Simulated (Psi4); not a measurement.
# ZnH2O2 (SMILES [OH][Zn][OH]): revPBE/def2-SVPD

Aim: the vertical ionisation energy of ZnH2O2 at revPBE/def2-SVPD, from 2 runs. 

The results are computed with Psi4 1.11.

3 further runs of the same task are left out: 2 that didn't finish, 1 set aside as unsound or not needed.

### 1 The molecule

ZnH2O2 has 5 atoms, charge 0, and is taken as a singlet. As SMILES, `[OH][Zn][OH]`. The coordinates come from a PBE0-D4/def2-TZVP relaxation.

Bond lengths: O1–Zn2 1.765 Å, Zn2–O3 1.765 Å, O1–H4 0.959 Å, O3–H5 0.959 Å. Angles: O1–Zn2–O3 174.6°, Zn2–O1–H4 115.0°, Zn2–O3–H5 115.0°.

### 2 The energy at revPBE/def2-SVPD

Contents of h2o2zn.xyz:

```xyz
5
H2O2Zn
O     -0.713000    -0.275500    -1.616200
Zn     0.044300    -0.184300    -0.024000
O      0.834800    -0.256800     1.552900
H     -1.554400     0.177900    -1.691600
H      1.438200     0.465000     1.737600
```

Contents of run.py:

```python
import psi4

psi4.set_memory(1600000000)
psi4.set_num_threads(1)
psi4.set_output_file('output.dat', False)

with open('h2o2zn.xyz') as f:
    atoms = ''.join(f.readlines()[2:])
m = psi4.geometry('0 1\n' + atoms + 'symmetry c1\nno_reorient\nno_com')

psi4.set_options({
    'basis': 'def2-SVPD',
    'reference': 'rks',
    'puream': True,
    'e_convergence': 1e-09,
    'd_convergence': 1e-08,
    'scf_type': 'pk',
    'dft_radial_points': 99,
    'dft_spherical_points': 590,
})

e = psi4.energy("REVPBE")
print('E =', round(e, 9))
```

Run with:

```sh
$ python run.py
```

output.dat:

```text
[...]
  Running in c1 symmetry.
[...]
  Nuclear repulsion =  178.092009488127701
[...]
  Multiplicity = 1
[...]
  Nalpha       = 24
  Nbeta        = 24
[...]
    Number of basis functions: 96
[...]
   @RKS iter   1: -1928.52500202626857   -9.94546e-01   2.51057e-02 DIIS/ADIIS
[...]
   @RKS iter  13: -1930.56253903212541   -8.64020e-12   6.67095e-09 DIIS
[...]
    Orbital Energies [Eh]
    ---------------------
    Doubly Occupied:
       1A   -345.771977     2A    -41.714471     3A    -36.789066
       4A    -36.789035     5A    -36.787084     6A    -18.768362
       7A    -18.768287     8A     -4.653771     9A     -3.086513
      10A     -3.086456    11A     -3.083750    12A     -0.873796
      13A     -0.863502    14A     -0.493262    15A     -0.456948
      16A     -0.447208    17A     -0.438930    18A     -0.438756
      19A     -0.398588    20A     -0.376180    21A     -0.291320
      22A     -0.279658    23A     -0.250456    24A     -0.250090
[...]
  @RKS Final Energy: -1930.56253903212541
   => Energetics <=
    Nuclear Repulsion Energy =            178.0920094881277009
    One-Electron Energy =               -3044.2902861664524607
    Two-Electron Energy =                1024.4806165465429331
    DFT Exchange-Correlation Energy =     -88.8448789003434030
    Empirical Dispersion Energy =           0.0000000000000000
    VV10 Nonlocal Energy =                  0.0000000000000000
    Total Energy =                      -1930.5625390321254145
[...]
 Multipole Moments:
 ------------------------------------------------------------------------------------
     Multipole            Electronic (a.u.)      Nuclear  (a.u.)        Total (a.u.)
 ------------------------------------------------------------------------------------
 L = 1.  Multiply by 2.5417464519 to convert [e a0] to [Debye]
 Dipole X            :         -4.2690547            4.1332090           -0.1358458
 Dipole Y            :         17.9512939          -17.2806006            0.6706934
 Dipole Z            :          2.2930835           -2.2306327            0.0624508
 Magnitude           :                                                    0.6871563
[...]
```

Standard output:

```text
E = -1930.562539032
```

Wall time 9.3 s (1 thread of Intel Xeon 6975P-C (Granite Rapids), shared host); peak memory 0.7 GiB.

### 3 The doublet cation: energy and forces at U-revPBE/def2-SVPD

Contents of calc.py:

```python
import psi4

psi4.set_memory('1600 MB')
psi4.set_num_threads(1)
psi4.set_output_file('output.dat', False)

geom = psi4.geometry("""
1 2
O     -1.34737473    -0.52061955    -3.05417536
Zn     0.08371487    -0.34827652    -0.04535343
O      1.57754337    -0.48528167     2.93455570
H     -2.93739029     0.33618228    -3.19666071
H      2.71780411     0.87872265     3.28358811
units bohr
symmetry c1
""")

psi4.set_options({
    'reference': 'uks',
    'puream': True,
    'e_convergence': 1e-09,
    'd_convergence': 1e-08,
    'scf_type': 'pk',
    'dft_radial_points': 99,
    'dft_spherical_points': 590,
    'maxiter': 200,
})

result, w = psi4.gradient("revpbe/def2-SVPD", return_wfn=True)
psi4.oeprop(w, "MAYER_INDICES", "WIBERG_LOWDIN_INDICES", "LOWDIN_CHARGES", title="REVPBE")
print('gradient / Eh bohr^-1')
print(result.np.round(6))
print(f'energy = {w.energy():.10f} Eh')
```

Run with:

```sh
$ python calc.py
```

output.dat:

```text
[...]
  Running in c1 symmetry.
[...]
  Nuclear repulsion =  178.092009552184152
[...]
  Multiplicity = 2
[...]
  Nalpha       = 24
  Nbeta        = 23
[...]
    Number of basis functions: 96
[...]
   @UKS iter   1: -1928.27231008656167   -7.41854e-01   2.45785e-02 DIIS/ADIIS
[...]
   @UKS iter  74: -1930.18340794717142   -1.36424e-12   1.53942e-09 DIIS
[...]
   @S^2 Observed:                7.538592971E-01
[...]
    Orbital Energies [Eh]
    ---------------------
    Alpha Occupied:
       1A   -346.048578     2A    -41.990525     3A    -37.066081
       4A    -37.063684     5A    -37.063272     6A    -19.074748
       7A    -19.074669     8A     -4.931541     9A     -3.365536
      10A     -3.362665    11A     -3.361595    12A     -1.172568
      13A     -1.162615    14A     -0.773245    15A     -0.734184
      16A     -0.728123    17A     -0.713647    18A     -0.713488
      19A     -0.680324    20A     -0.651548    21A     -0.573895
      22A     -0.565183    23A     -0.563173    24A     -0.549570
    Alpha Virtual:
      25A     -0.305824    26A     -0.226149    27A     -0.222469
[...]
  @UKS Final Energy: -1930.18340794717142
   => Energetics <=
    Nuclear Repulsion Energy =            178.0920095521841517
    One-Electron Energy =               -3030.8408284762767835
    Two-Electron Energy =                1011.0989230967647927
    DFT Exchange-Correlation Energy =     -88.5335121198437349
    Empirical Dispersion Energy =           0.0000000000000000
    VV10 Nonlocal Energy =                  0.0000000000000000
    Total Energy =                      -1930.1834079471714176
[...]
 Multipole Moments:
 ------------------------------------------------------------------------------------
     Multipole            Electronic (a.u.)      Nuclear  (a.u.)        Total (a.u.)
 ------------------------------------------------------------------------------------
 L = 1.  Multiply by 2.5417464519 to convert [e a0] to [Debye]
 Dipole X            :          0.0263944           -0.1857750           -0.1593807
 Dipole Y            :         -0.1309141            0.9176193            0.7867052
 Dipole Z            :         -0.0121160            0.0852491            0.0731331
 Magnitude           :                                                    0.8060123
[...]
  -Total Gradient:
     Atom            X                  Y                   Z
    ------   -----------------  -----------------  -----------------
       1       -0.004893489494     0.017368597067     0.015204426518
       2       -0.000077289754     0.000424422761     0.000055469863
       3       -0.002742407924     0.020311013322    -0.011714778128
       4        0.021732778835    -0.016581312317     0.010614284729
       5       -0.014020110004    -0.021520162289    -0.014159163504
[...]
```

The script printed:

```text
gradient / Eh bohr^-1
[[-4.8930e-03  1.7369e-02  1.5204e-02]
 [-7.7000e-05  4.2400e-04  5.5000e-05]
 [-2.7420e-03  2.0311e-02 -1.1715e-02]
 [ 2.1733e-02 -1.6581e-02  1.0614e-02]
 [-1.4020e-02 -2.1520e-02 -1.4159e-02]]
energy = -1930.1834079472 Eh
```

Wall time 65 s (1 thread of Intel Xeon 6975P-C (Granite Rapids), shared host); peak memory 0.7 GiB.

### 4 Summary of results

At revPBE/def2-SVPD:

```
                                          quantity           value
                      singlet ZnH2O2: total energy  -1930.56254 Eh
                     singlet ZnH2O2: dipole moment          1.75 D
                       singlet ZnH2O2: HOMO energy        -6.81 eV
                       singlet ZnH2O2: LUMO energy        -1.99 eV
                     singlet ZnH2O2: HOMO–LUMO gap         4.82 eV
                      doublet cation: total energy  -1930.18341 Eh
doublet cation: HOMO energy (highest over α and β)       -13.93 eV
 doublet cation: LUMO energy (lowest over α and β)       -13.90 eV
                              doublet cation: ⟨S²⟩           0.754
          doublet cation: largest force on an atom      1.508 eV/Å
vertical ionisation energy (to the doublet cation)       10.317 eV
```

The vertical ionisation energy comes to 10.32 eV (995 kJ/mol). The negative HOMO energy of the first species, 6.81 eV, lies 3.51 eV below that difference.
